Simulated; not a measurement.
# SrMg6GeTe, relaxed

Wanted: the geometry at rest of SrMg6GeTe (a borrowed structure type, volume estimated), relaxing cell and atoms, and its electronic structure there.

Method: DFT, PBEsol, no spin polarisation, plane waves, PAW.

### 1 The system as given

Symmetry: P312, No. 149, trigonal system. The conventional cell has a = 5.624 Å, b = 5.624 Å, c = 6.000 Å, α = 90.00°, β = 90.00°, γ = 120.00°. Around Sr (site symmetry 32) lie 6 Mg at 2.83 Å. Mg (site symmetry 1) is surrounded by 1 Ge at 2.08 Å and 1 Te at 2.12 Å. Around Ge (site symmetry 32) lie 6 Mg at 2.08 Å. Te (site symmetry 32) is surrounded by 6 Mg at 2.12 Å.

The coordinates stand in the input below.

It starts from an earlier solution of the starting cell (checkpoint.read).

### 2 The walk to rest

Input file input.yaml:

```yaml
crystal:
  lattice:
    - [2.81208, 4.870665, 0.0]
    - [-2.81208, 4.870665, 0.0]
    - [0.0, 0.0, 5.999736]
  atoms:
    - { symbol: Sr, position: [0.0, 0.0, 0.0] }
    - { symbol: Mg, position: [0.38, 0.625, 0.3111] }
    - { symbol: Mg, position: [0.995, 0.38, 0.3111] }
    - { symbol: Mg, position: [0.625, 0.995, 0.3111] }
    - { symbol: Mg, position: [0.995, 0.625, 0.6889] }
    - { symbol: Mg, position: [0.625, 0.38, 0.6889] }
    - { symbol: Mg, position: [0.38, 0.995, 0.6889] }
    - { symbol: Ge, position: [0.6667, 0.6666, 0.5] }
    - { symbol: Te, position: [0.3333, 0.3334, 0.5] }
  symmetry: { tolerance: 0.0003 }
kpoints:
  mp_grid: { grid: [6, 6, 5], shift: [0, 0, 0] }
magnetization:
  spin_polarized: false
scf:
  occupations: { method: fermi_dirac }
  lower_state_search: "off"
hamiltonian:
  pseudopotentials: { kind: paw }
  xc: pbesol
basis:
  ecutwfc: 420
  fft_grid_basis: typed
relax:
  max_steps: 80
  cell: { p_target: 0.0 }
output:
  forces: true
  stress: true
  eigenvalues: true
  bader: true
  populations: true
  elf: true
  write_potential: true
  volumetric_format: npy
  dos:
    e_range: [-12, 8]
    de: 0.05
    projected: { site_lists: { Ge: [Ge], Mg: [Mg], Sr: [Sr], Te: [Te] } }
checkpoint:
  read: saved_state
```

Command:

```console
$ dft run input.yaml --threads 2 --pin off --max-ram 2560MiB --backend cpu --events-out ev --progress --plain --runs-dir out
```

The log of the run (excerpt; [...] marks lines left out):

```text
Warning: the atoms were moved onto the symmetric positions of the space group found under crystal.symmetry.tolerance 3.0e-4 (fractional; no operation is sought that the atoms, as they stand in a round, miss by more than twice it, and no atom is moved by as much as it), and the run uses [...]
Warning: checkpoint.read: basis.xc_grid differs: saved 1, current 2 (points along each axis for each point of the dense box; where the key is left out runs that use forces, runs that use the stress, dielectric runs by a finite field, finite-displacement phonons, runs of [...]
Warning: RAYON_NUM_THREADS=2 ignored (pool sized by the plan → 2); use --threads N
[...]
Pseudopotentials: kind: paw
Pseudopotential: Sr, paw, valence charge 10, recommended cutoff 420 eV (normal), Sr.paw
Pseudopotential: Mg, paw, valence charge 10, recommended cutoff 420 eV (normal), Mg.paw
Pseudopotential: Ge, paw, valence charge 14, recommended cutoff 420 eV (normal), Ge.paw
Pseudopotential: Te, paw, valence charge 16, recommended cutoff 420 eV (normal), Te.paw
Functional definition: PBEsol
[...]
Crystal: 9 atoms, lattice volume = 164.353 Å³
Basis set: ecut = 420 eV, 3189 PW (Γ), exchange–correlation on 80×80×90 points (8 copies of the dense FFT grid, shifted against one another)
Bands: 60, of which v1, the nominal top of the filled ones, is band 50 counted from 1 (49 counted from 0)
Symmetry: 6 space group operations
Space group: P312 (ITA 149), of the structure as read, at distance tolerance 1.6e-3 Å
k-points: 27 of 180 (time reversal used)
[...]
SCF iter   1: F=—  HF=-26094.032008 eV  |F-HF|=—  |Δ(HF+E_count)|=         —  Δρ=7.43e-4  dr2=2.15e-3  ethr=3.25e-6  ⟨swp⟩=3.0  Hψ=10668  notcnv=0
[...]
relax step   1: F+E_penalty+E_count = -26094.03173559 eV  Δ(F+E_penalty+E_count) = +0.000e0 eV  max|allowed force component| = 7.656e0 eV/Å  Δτ_max = 0.0000 Å  P = +71.228 GPa  Ω = 164.353 Å³  (6 SCF iters, dr2 threshold 1.00e-7 eV, accepted)
[...]
relax step   2: F+E_penalty+E_count = -26106.30903495 eV  Δ(F+E_penalty+E_count) = -1.228e1 eV  max|allowed force component| = 3.645e0 eV/Å  Δτ_max = 0.1209 Å  P = +37.258 GPa  Ω = 187.674 Å³  energy of the carried Pulay correction = -3.376e-3 eV  (8 SCF iters, dr2 threshold 9.00e-7 eV, accepted)
[...]
relax step   3: F+E_penalty+E_count = -26111.87028565 eV  Δ(F+E_penalty+E_count) = -5.561e0 eV  max|allowed force component| = 1.914e0 eV/Å  Δτ_max = 0.0691 Å  P = +20.297 GPa  Ω = 212.698 Å³  energy of the carried Pulay correction = -6.539e-3 eV  (8 SCF iters, dr2 threshold 9.00e-7 eV, accepted)
[... from here on, the SCF cycles and remarks between the steps are left out ...]
```

### 3 The output, continued

Output, continued:

```text
relax step   4: F+E_penalty+E_count = -26115.11183460 eV  Δ(F+E_penalty+E_count) = -3.242e0 eV  max|allowed force component| = 1.020e0 eV/Å  Δτ_max = 0.1091 Å  P = +9.635 GPa  Ω = 239.067 Å³  energy of the carried Pulay correction = -9.455e-3 eV  (8 SCF iters, dr2 threshold 9.00e-7 eV, accepted)
relax step   5: F+E_penalty+E_count = -26117.10032391 eV  Δ(F+E_penalty+E_count) = -1.988e0 eV  max|allowed force component| = 5.842e-1 eV/Å  Δτ_max = 0.1950 Å  P = +2.983 GPa  Ω = 259.841 Å³  energy of the carried Pulay correction = -1.150e-2 eV  (8 SCF iters, dr2 threshold 9.00e-7 eV, accepted)
relax step   6: F+E_penalty+E_count = -26118.22319421 eV  Δ(F+E_penalty+E_count) = -1.123e0 eV  max|allowed force component| = 5.505e-1 eV/Å  Δτ_max = 0.1952 Å  P = -0.070 GPa  Ω = 268.184 Å³  energy of the carried Pulay correction = -1.227e-2 eV  (7 SCF iters, dr2 threshold 9.00e-7 eV, accepted)
relax step   7: F+E_penalty+E_count = -26118.86638119 eV  Δ(F+E_penalty+E_count) = -6.432e-1 eV  max|allowed force component| = 3.075e-1 eV/Å  Δτ_max = 0.1446 Å  P = -0.552 GPa  Ω = 268.977 Å³  energy of the carried Pulay correction = -1.235e-2 eV  (7 SCF iters, dr2 threshold 9.00e-7 eV, accepted)
relax step   8: F+E_penalty+E_count = -26119.09766502 eV  Δ(F+E_penalty+E_count) = -2.313e-1 eV  max|allowed force component| = 1.139e-1 eV/Å  Δτ_max = 0.2000 Å  P = +0.942 GPa  Ω = 260.570 Å³  energy of the carried Pulay correction = -1.157e-2 eV  (6 SCF iters, dr2 threshold 9.00e-7 eV, accepted)
relax step   9: F+E_penalty+E_count = -26119.12490044 eV  Δ(F+E_penalty+E_count) = -2.724e-2 eV  max|allowed force component| = 8.947e-2 eV/Å  Δτ_max = 0.0503 Å  P = +0.090 GPa  Ω = 265.393 Å³  energy of the carried Pulay correction = -1.202e-2 eV  (5 SCF iters, dr2 threshold 9.00e-7 eV, accepted)
relax step  10: F+E_penalty+E_count = -26119.12713402 eV  Δ(F+E_penalty+E_count) = -2.234e-3 eV  max|allowed force component| = 4.858e-2 eV/Å  Δτ_max = 0.0217 Å  P = -0.037 GPa  Ω = 266.671 Å³  energy of the carried Pulay correction = -1.214e-2 eV  (6 SCF iters, dr2 threshold 5.00e-7 eV, accepted)
relax step  11: F+E_penalty+E_count = -26119.12970328 eV  Δ(F+E_penalty+E_count) = -2.569e-3 eV  max|allowed force component| = 1.603e-3 eV/Å  Δτ_max = 0.0087 Å  P = -0.001 GPa  Ω = 266.119 Å³  energy of the carried Pulay correction = -1.209e-2 eV  (5 SCF iters, dr2 threshold 1.48e-7 eV, accepted)
relax step  12: F+E_penalty+E_count = -26119.42745939 eV  Δ(F+E_penalty+E_count) = -2.978e-1 eV  max|allowed force component| = 1.639e-3 eV/Å  Δτ_max = 0.0000 Å  P = +1.781 GPa  Ω = 266.119 Å³  stress off target by 2.18e0 GPa  SCF on the basis re-selected at this cell (its energy is not comparable with the rows above)  (10 SCF iters)
relax step  13: F+E_penalty+E_count = -26119.52025760 eV  Δ(F+E_penalty+E_count) = -9.280e-2 eV  max|allowed force component| = 3.286e-2 eV/Å  Δτ_max = 0.0122 Å  P = +1.247 GPa  Ω = 273.517 Å³  energy of the carried Pulay correction = -4.000e-4 eV  (6 SCF iters, dr2 threshold 9.00e-7 eV, accepted)
relax step  14: F+E_penalty+E_count = -26119.57469799 eV  Δ(F+E_penalty+E_count) = -5.444e-2 eV  max|allowed force component| = 1.160e-2 eV/Å  Δτ_max = 0.0161 Å  P = +0.275 GPa  Ω = 285.010 Å³  energy of the carried Pulay correction = -1.283e-3 eV  (6 SCF iters, dr2 threshold 9.00e-7 eV, accepted)
relax step  15: F+E_penalty+E_count = -26119.57759559 eV  Δ(F+E_penalty+E_count) = -2.898e-3 eV  max|allowed force component| = 2.751e-3 eV/Å  Δτ_max = 0.0058 Å  P = +0.027 GPa  Ω = 288.235 Å³  energy of the carried Pulay correction = -1.603e-3 eV  (6 SCF iters, dr2 threshold 2.41e-7 eV, accepted)
iter 1 solved again at ethr=1.98e-6 eV; its pass at ethr=3.10e-3 eV (dr2=1.98e-3 eV) is discarded
SCF iter   1: F=—  HF=-26119.562666 eV  |F-HF|=—  |Δ(HF+E_count)|=         —  Δρ=6.45e-4  dr2=3.49e-4  ethr=1.98e-6  ⟨swp⟩=3.0  Hψ=11435  notcnv=0
preconditioner: auto → LDOS  [metal: Δε(μ)=0.017 eV  Ē_g=4.938 eV  σ=0.100 eV  W_gap=0.04  n_scr=70 (ndim 8)  ℏωp=10.3 eV  f_vac=0.079  D(μ)=4.07/eV (n_scr^D=20)  β→1.0]
SCF iter   2: F=—  HF=-26119.578784 eV  |F-HF|=—  |Δ(HF+E_count)|=   1.61e-2  Δρ=1.03e-4  dr2=1.75e-4  ethr=3.49e-7  ⟨swp⟩=3.3  Hψ=2361  notcnv=0
SCF iter   3: F=—  HF=-26119.578704 eV  |F-HF|=—  |Δ(HF+E_count)|=   8.01e-5  Δρ=6.70e-5  dr2=4.49e-5  ethr=1.75e-7  ⟨swp⟩=2.0  Hψ=1856  notcnv=0
SCF iter   4: F=—  HF=-26119.578797 eV  |F-HF|=—  |Δ(HF+E_count)|=   9.28e-5  Δρ=3.72e-5  dr2=1.96e-5  ethr=4.49e-8  ⟨swp⟩=2.0  Hψ=2175  notcnv=0
SCF iter   5: F=—  HF=-26119.578808 eV  |F-HF|=—  |Δ(HF+E_count)|=   1.14e-5  Δρ=1.92e-5  dr2=3.77e-6  ethr=1.96e-8  ⟨swp⟩=2.0  Hψ=2198  notcnv=0
SCF iter   6: F=—  HF=-26119.578882 eV  |F-HF|=—  |Δ(HF+E_count)|=   7.37e-5  Δρ=4.59e-6  dr2=3.22e-7  ethr=3.77e-9  ⟨swp⟩=2.1  Hψ=2214  notcnv=0
SCF iter   7: F=—  HF=-26119.578882 eV  |F-HF|=—  |Δ(HF+E_count)|=   1.02e-7  Δρ=7.81e-7  dr2=5.84e-9  ethr=3.22e-10  ⟨swp⟩=2.3  Hψ=2225  notcnv=0
SCF iter   8: F=—  HF=-26119.578882 eV  |F-HF|=—  |Δ(HF+E_count)|=   2.34e-9  Δρ=2.30e-7  dr2=2.39e-10  ethr=5.84e-12  ⟨swp⟩=2.5  Hψ=2362  notcnv=0
SCF iter   9: F=-26119.578882 eV  HF=-26119.578882 eV  |F-HF|=2.91e-11  |Δ(HF+E_count)|=  1.13e-10  Δρ=7.94e-8  dr2=3.70e-11  ethr=1.00e-12  ⟨swp⟩=10.5  Hψ=9549  notcnv=0
SCF 16 converged in 9 iterations: F = -26119.578882 eV  dr2 = 3.70e-11
relax step  16: F+E_penalty+E_count = -26119.57888182 eV  Δ(F+E_penalty+E_count) = -1.286e-3 eV  max|allowed force component| = 2.736e-3 eV/Å  Δτ_max = 0.0000 Å  P = +0.022 GPa  Ω = 288.235 Å³  stress off target by 2.39e-2 GPa  SCF on the basis re-selected at this cell (its energy is not comparable with the rows above)  (9 SCF iters)
basis re-selected at this cell: Δ(F+E_penalty+E_count) = -1.286e-3 eV, ΔP = -0.005 GPa vs the last step (what re-selecting the basis moved, of the pressure what is left beyond the Pulay correction that the steps carried, after the strain that the cell walked since its last selection, with what the two solves' SCF thresholds leave and, on support functions, any second-order correction that the steps lacked; it is no measure of the basis error at this ecutwfc). This SCF's stress stands 2.39e-2 GPa from its target on what of the cell is left free (relax.cell.stress_tol is 5.00e-2 GPa) and its largest allowed force component is 2.74e-3 eV/Å (relax.f_tol is 1.00e-2 eV/Å): within both
SCF converged after 9 iterations
Free energy (F): -26119.578882 eV
Harris-Foulkes:  -26119.578882 eV  (|F-HF|=2.91e-11)
Internal energy: -26119.442966 eV  (E = F + TS)
E sigma→0 (E₀):  -26119.510924 eV
Entropy (-TS):   -0.135915 eV (-15.102 meV/atom)
Fermi energy:    5.020117 eV
--- Per-component energies (eV) ---
  E_band       = -2845.928614
  E_kinetic    = 984.050964
  E_local      = -16753.218131  (includes V_loc(G=0)·N_el)
  E_nonlocal   = 894.827285
  E_hartree    = 6736.356125
  E_xc         = -536.089908
  E_vxc        = -545.713572  (∫ρ·V_xc dr)
  E_paw        = -10896.841858  (= ΣΔE_a)
  E_vpaw       = -898.587395  (= ΣTr[D̂ρ^β])
  E_aug_tail   = 0.000098  (compensation charges beyond the density's cutoff)
  E_ewald      = -6550.307815
  E_core_change = 1.780272  (= ΣΔE_core)
  E_smearing   = -0.135915  (= −TS)
  E_closure    = 0.000000  (closes the sum)
  Σ components = -26119.578882   (vs F -26119.578882, Δ=0.00e0)
--- Forces (eV/Å), atoms counted from 1 ---
  atom   1  Sr     0.00000000     0.00000000     0.00000000
  atom   2  Mg    -0.00249391     0.00115168     0.00262490
  atom   3  Mg     0.00024957    -0.00273563     0.00262490
  atom   4  Mg     0.00224433     0.00158395     0.00262490
  atom   5  Mg    -0.00224433     0.00158395    -0.00262490
  atom   6  Mg     0.00249391     0.00115168    -0.00262490
  atom   7  Mg    -0.00024957    -0.00273563    -0.00262490
  atom   8  Ge    -0.00000000    -0.00000000    -0.00000000
  atom   9  Te     0.00000000     0.00000000     0.00000000
  max |Σ_I F_I| component: 5.33e-17 eV/Å
--- Stress (GPa, compression-positive) ---
        0.020715      -0.000000      -0.000000
       -0.000000       0.020715       0.000000
       -0.000000       0.000000       0.023903
  P = ⅓ Tr σ = 0.0218 GPa (0.218 kbar)
--- Band table (eV; the first three rows and the last of 27) ---
  k-point 0: bands = ["-70.9814", "-70.9809", "-70.9809", "-70.9794", "-70.9789", "-70.9789", "-37.9458", "-37.9458", "-37.9432", "-37.9432", "-37.9424", "-37.9399", "-37.9397", "-37.9338", "-37.9338", "-37.9322", "-37.9254", "-37.9254", "-37.9052", "-37.9015", "-37.9015", "-37.8833", "-37.8814", "-37.8814", "-32.2217", "-32.2217", "-32.2188", "-32.1879", "-32.1879", "-31.6045", "-18.8659", "-18.8659", "-18.8554", "-18.8359", "-18.8359", "-13.7138", "-13.5419", "-13.5419", "-6.9724", "-3.4935", "0.3613", "0.6434", "0.6434", "1.0284", "2.1586", "2.9090", "2.9090", "4.4356", "4.4356", "4.7257", "5.2798", "5.8250", "5.8250", "5.9104", "5.9104", "6.0784", "6.0784", "7.1924", "8.0462", "8.8840"]
  k-point 1: bands = ["-70.9814", "-70.9809", "-70.9809", "-70.9794", "-70.9789", "-70.9789", "-37.9458", "-37.9458", "-37.9432", "-37.9432", "-37.9423", "-37.9400", "-37.9395", "-37.9336", "-37.9336", "-37.9324", "-37.9254", "-37.9254", "-37.9048", "-37.9012", "-37.9012", "-37.8838", "-37.8818", "-37.8818", "-32.2217", "-32.2217", "-32.2188", "-32.1879", "-32.1879", "-31.6045", "-18.8659", "-18.8659", "-18.8554", "-18.8359", "-18.8359", "-13.7139", "-13.5419", "-13.5419", "-6.9675", "-3.4722", "-0.1553", "0.6904", "0.6904", "1.4582", "2.3528", "2.9690", "2.9697", "3.9732", "3.9742", "5.1162", "5.2521", "5.2523", "5.5219", "6.3797", "6.3799", "6.4189", "6.8460", "6.8463", "8.2870", "8.9118"]
  k-point 2: bands = ["-70.9814", "-70.9809", "-70.9809", "-70.9794", "-70.9789", "-70.9789", "-37.9457", "-37.9457", "-37.9433", "-37.9433", "-37.9423", "-37.9400", "-37.9391", "-37.9333", "-37.9333", "-37.9326", "-37.9256", "-37.9256", "-37.9041", "-37.9007", "-37.9007", "-37.8846", "-37.8825", "-37.8825", "-32.2218", "-32.2218", "-32.2188", "-32.1879", "-32.1879", "-31.6045", "-18.8659", "-18.8659", "-18.8554", "-18.8359", "-18.8359", "-13.7141", "-13.5419", "-13.5419", "-6.9596", "-3.4355", "-0.5799", "0.7747", "0.7747", "1.4258", "3.1272", "3.1285", "3.3633", "3.4266", "3.4281", "4.8359", "4.8360", "4.8789", "6.0171", "6.6342", "6.6343", "6.6542", "7.4330", "8.1904", "8.1912", "8.5762"]
  k-point 26: bands = ["-70.9814", "-70.9810", "-70.9809", "-70.9794", "-70.9790", "-70.9789", "-37.9456", "-37.9453", "-37.9431", "-37.9428", "-37.9428", "-37.9404", "-37.9386", "-37.9345", "-37.9338", "-37.9314", "-37.9264", "-37.9256", "-37.9044", "-37.9017", "-37.9012", "-37.8836", "-37.8821", "-37.8818", "-32.2217", "-32.2217", "-32.2188", "-32.1879", "-32.1879", "-31.6045", "-18.8659", "-18.8659", "-18.8554", "-18.8359", "-18.8359", "-13.7138", "-13.5424", "-13.5423", "-6.9393", "-3.6081", "0.3337", "0.3378", "0.9095", "1.3329", "2.1839", "2.7779", "3.1204", "3.5395", "4.1935", "5.0376", "5.2467", "5.4487", "5.8643", "6.2737", "6.2931", "7.0679", "7.6533", "8.1970", "8.2629", "8.3437"]
--- Relaxed structure (14 steps of the walk, 14 accepted, 2 SCFs on fresh bases) ---
  F+E_penalty+E_count = -26119.57888182 eV   max|allowed force component| = 2.736e-3 eV/Å   (the final SCF, on the basis selected at the relaxed cell)
  cell:  # Å, volume = 288.2346 Å³
    - [3.549992393720847, 6.148767192407566, 8.968831321331601e-33]
    - [-3.549992393720847, 6.148767192407566, 2.9046522582411073e-33]
    - [6.469139402112398e-33, 7.312940193692273e-33, 6.602381587414673]
  atoms:
    - { symbol: Sr, position: [9.594892494095265e-19, 3.4165172517065765e-20, -1.7669257295232896e-19] }
    - { symbol: Mg, position: [0.5123083567304821, 0.5113410720490125, 0.21825829784614934] }
    - { symbol: Mg, position: [0.9763505712205053, 0.5123083567304819, 0.21825829784614934] }
    - { symbol: Mg, position: [0.5113410720490126, 0.9763505712205054, 0.21825829784614934] }
    - { symbol: Mg, position: [0.9763505712205054, 0.5113410720490126, 0.781741702153851] }
    - { symbol: Mg, position: [0.5113410720490125, 0.5123083567304821, 0.781741702153851] }
    - { symbol: Mg, position: [0.512308356730482, 0.9763505712205052, 0.781741702153851] }
    - { symbol: Ge, position: [0.6666666666666666, 0.6666666666666666, 0.5] }
    - { symbol: Te, position: [0.3333333333333333, 0.3333333333333333, 0.5] }
--- Löwdin populations: 9 sites ---
  site symbol       q [e]
     0     Sr      9.2894
     1     Mg      9.1426
     2     Mg      9.1426
     3     Mg      9.1426
     4     Mg      9.1426
     5     Mg      9.1426
     6     Mg      9.1426
     7     Ge     16.3330
     8     Te     17.2558
  spilling = 0.022662 (of n_electrons = 100.000000)
--- Bader charges: 9 sites ---
  site symbol  charge [e]  shift [e]
     0     Sr      1.0545     0.0000
     1     Mg      0.6081     0.0002
     2     Mg      0.6081     0.0002
     3     Mg      0.6081     0.0002
     4     Mg      0.6081     0.0002
     5     Mg      0.6081     0.0002
     6     Mg      0.6081     0.0002
     7     Ge     -2.7661     0.0006
     8     Te     -1.9372     0.0003
  estimated error of the sums over rays = 4.8e-4 e
```

Run time: 10 min. Hardware: 2 threads of Arm Neoverse N1, shared host; peak memory 0.77 GiB.

Relaxation path:

| step | energy from step 1 (eV/cell) | largest force component (eV/Å) | pressure (GPa) | volume (Å³) |
| --- | --- | --- | --- | --- |
| 1 | 0.0000 | 7.6561 | 71.23 | 164.35 |
| 2 | -12.2773 | 3.6452 | 37.26 | 187.67 |
| 3 | -17.8386 | 1.9140 | 20.30 | 212.70 |
| 4 | -21.0801 | 1.0196 | 9.64 | 239.07 |
| 5 | -23.0686 | 0.5842 | 2.98 | 259.84 |
| 6 | -24.1915 | 0.5505 | -0.07 | 268.18 |
| 7 | -24.8346 | 0.3075 | -0.55 | 268.98 |
| 8 | -25.0659 | 0.1139 | 0.94 | 260.57 |
| 9 | -25.0932 | 0.0895 | 0.09 | 265.39 |
| 10 | -25.0954 | 0.0486 | -0.04 | 266.67 |
| 11 | -25.0980 | 0.0016 | 0.00 | 266.12 |
| 12 | -25.3957 | 0.0016 | 1.78 | 266.12 |
| 13 | -25.4885 | 0.0329 | 1.25 | 273.52 |
| 14 | -25.5430 | 0.0116 | 0.28 | 285.01 |
| 15 | -25.5459 | 0.0028 | 0.03 | 288.23 |
| 16 | -25.5471 | 0.0027 | 0.02 | 288.23 |

Step 1 is the start. Steps 12, 16 repeat the geometry before on a plane-wave basis chosen anew for that cell, so the energy can jump there without any move; the table keeps such jumps.

| input's cell | before | after | change |
| --- | --- | --- | --- |
| a (Å) | 5.624 | 7.100 | +26.2 % |
| b (Å) | 5.624 | 7.100 | +26.2 % |
| c (Å) | 6.000 | 6.602 | +10.0 % |
| volume (Å³/atom) | 18.26 | 32.03 | +75.4 % |

The largest move, 1.07 Å, apart from the change of the cell, is shared by several atoms, Mg6 among them.

### 4 Total and projected density of states

Counts of states in windows (eV from the Fermi level; tetrahedra), total and projected:

| from | to | total | Ge s | Ge p | Mg s | Sr s | Te p |
| --- | --- | --- | --- | --- | --- | --- | --- |
| -6.0 | -5.0 | 0.85 | 0.00 | 0.06 | 0.42 | 0.04 | 0.31 |
| -5.0 | -4.0 | 5.11 | 0.09 | 0.67 | 1.53 | 0.11 | 2.61 |
| -4.0 | -3.0 | 2.36 | 0.09 | 0.45 | 0.64 | 0.07 | 0.97 |
| -3.0 | -2.0 | 2.90 | 0.06 | 0.73 | 0.96 | 0.40 | 0.45 |
| -2.0 | -1.0 | 5.44 | 0.04 | 1.87 | 1.73 | 0.20 | 0.82 |
| -1.0 | 0.0 | 3.21 | 0.03 | 0.71 | 0.86 | 0.49 | 0.14 |
| 0.0 | 1.0 | 5.71 | 0.05 | 0.32 | 1.24 | 0.22 | 0.13 |
| 1.0 | 2.0 | 5.66 | 0.02 | 0.32 | 0.80 | 0.15 | 0.14 |

The bands computed are complete only to about 2.8 eV above the Fermi level.

### 5 Atomic charges

By element, from the tables in the log (a charge is positive for electrons lost): Löwdin charges also hold the electrons that the projection spills.

| element | atoms | Bader charge (e) | Bader volume (Å³) | Löwdin charge (e) |
| --- | --- | --- | --- | --- |
| Sr | 1 | +1.05 | 33.9 | +0.71 |
| Mg | 6 | +0.61 | 22.4 | +0.86 |
| Ge | 1 | -2.77 | 57.3 | -2.33 |
| Te | 1 | -1.94 | 57.9 | -1.26 |

Löwdin charges rest on a small set of atomic orbitals that misses 2.3 % of the electrons, so they need not add up to the cell's charge and can differ from Bader's even in sign.

### 6 Maps of the fields

Maps in the plane spanned by b and c at height 0.512 along a (axes of the input's cell), one cell: b runs left to right (22 points from zero), c bottom to top (20 points), 90° apart. Near the nuclei they are pseudo-fields.

Valence density. Ten steps from '0' (0.05 e/Å³) to '9' (27.00 e/Å³), finer at the low end (step k begins (100^(k/10) - 1)/99 of the way up):
```
0000000000000000000000
1000000000011000000001
6200000000465200000036
9600000001799400000169
9500000001698400000159
4100000000254100000025
0000000000000000100000
0000111100000011111000
0001111110000011111100
0001111110000011111100
0001111110000011111100
0000111100000011111000
0000000000000000100000
4100000000254100000025
9500000001698400000159
9600000001799400000169
6200000000465200000036
1000000000011000000001
0000000000000000000000
0000000000000000000000
```

ELF. Ten even steps from '0' (0.04) to '9' (0.86):
```
3687534577533565345653
0015433440000024344100
4301322300344102431034
2400222201423402441042
3400333301423303552043
4103555520244016775014
0026777751000167777400
1257877874212687667752
2367777775224776556763
2367766775224675455763
2367777775224776556763
1257877874212687667752
0026777751000167777400
4103555520243016775014
3400333301423303551043
2400222201423402441042
4201322300444102431034
0015433440000024344100
3687534577533565345653
9998534689999975345899
```

Atoms within 0.2 Å of the plane, in fractions of b and c: Mg at (0.51, 0.22), Mg at (0.98, 0.22), Mg at (0.51, 0.78), Mg at (0.98, 0.78).

At the density minimum on some short contacts:

| contact | length (Å) | minimum at (fraction) | density (e/Å³) | ELF |
| --- | --- | --- | --- | --- |
| Mg2–Ge8 | 2.662 | deep in a PAW sphere | – | – |
| Mg2–Te9 | 2.877 | 0.38 | 0.152 | 0.16 |
| Mg2–Mg6 | 2.882 | 0.45 | 0.139 | 0.77 |

[end of part 1 of 2]
